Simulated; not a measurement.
# InBiTe3: the cost of one run

Method: DFT PBE, scalar-relativistic, plane waves, PAW.

## 1. The starting structure

The structure is cubic, space group Pm-3m (No. 221). The conventional cell has a = 5.062 Å, b = 5.062 Å, c = 5.062 Å, α = 90.00°, β = 90.00°, γ = 90.00°. In (site symmetry m-3m) is surrounded by 12 Te at 3.58 Å. Bi (site symmetry m-3m) has 6 Te at 2.53 Å in its first shell of neighbours. Around Te (site symmetry 4/mmm) lie 2 Bi at 2.53 Å and 4 In at 3.58 Å.

Coordinates:

```cif
data_structure
_symmetry_space_group_name_H-M 'Pm-3m'
_symmetry_Int_Tables_number 221
_cell_length_a 5.0624
_cell_length_b 5.0624
_cell_length_c 5.0624
_cell_angle_alpha 90.000
_cell_angle_beta 90.000
_cell_angle_gamma 90.000
_cell_volume 129.74
loop_
_atom_site_label
_atom_site_type_symbol
_atom_site_symmetry_multiplicity
_atom_site_Wyckoff_symbol
_atom_site_fract_x
_atom_site_fract_y
_atom_site_fract_z
_atom_site_occupancy
In1 In 1 b 0.50000 0.50000 0.50000 1
Bi1 Bi 1 a 0.00000 0.00000 0.00000 1
Te1 Te 3 d 0.50000 0.00000 0.00000 1
```

A structure generator made this guess: species swapped into a database cell of SrSnO3 (Pm-3m, No. 221), with In on the Sr sites, Bi on the Sn sites and Te on the O sites. The dimensions are guesses.

## 2. The guess as it stands, on a coarse mesh

input.yaml reads:

```yaml
crystal:
  lattice:
    - [5.06238257, 0.0, 0.0]
    - [0.0, 5.06238257, 0.0]
    - [0.0, 0.0, 5.06238257]
  atoms:
    - { symbol: In, position: [0.5, 0.5, 0.5] }
    - { symbol: Bi, position: [0.0, 0.0, 0.0] }
    - { symbol: Te, position: [0.5, 0.0, 0.0] }
    - { symbol: Te, position: [0.0, 0.5, 0.0] }
    - { symbol: Te, position: [0.0, 0.0, 0.5] }
basis:
  ecutwfc: 420
kpoints:
  mp_grid: { grid: [4, 4, 4] }
hamiltonian:
  xc: pbe
scf:
  occupations: { method: gaussian, width: 0.1 }
  lower_state_search: "off"
output:
  forces: true
  stress: true
  eigenvalues: true
```

Command:

```
$ dft run input.yaml --threads 1 --pin off --max-ram 2560MiB --backend cpu --events-out ev --progress --plain --runs-dir out
```

Q: Estimate wall time and peak memory on 1 thread of Intel Xeon at 2.50GHz (Skylake/Cascade Lake), shared host.

About 6 s, with a peak of 0.43 GiB.
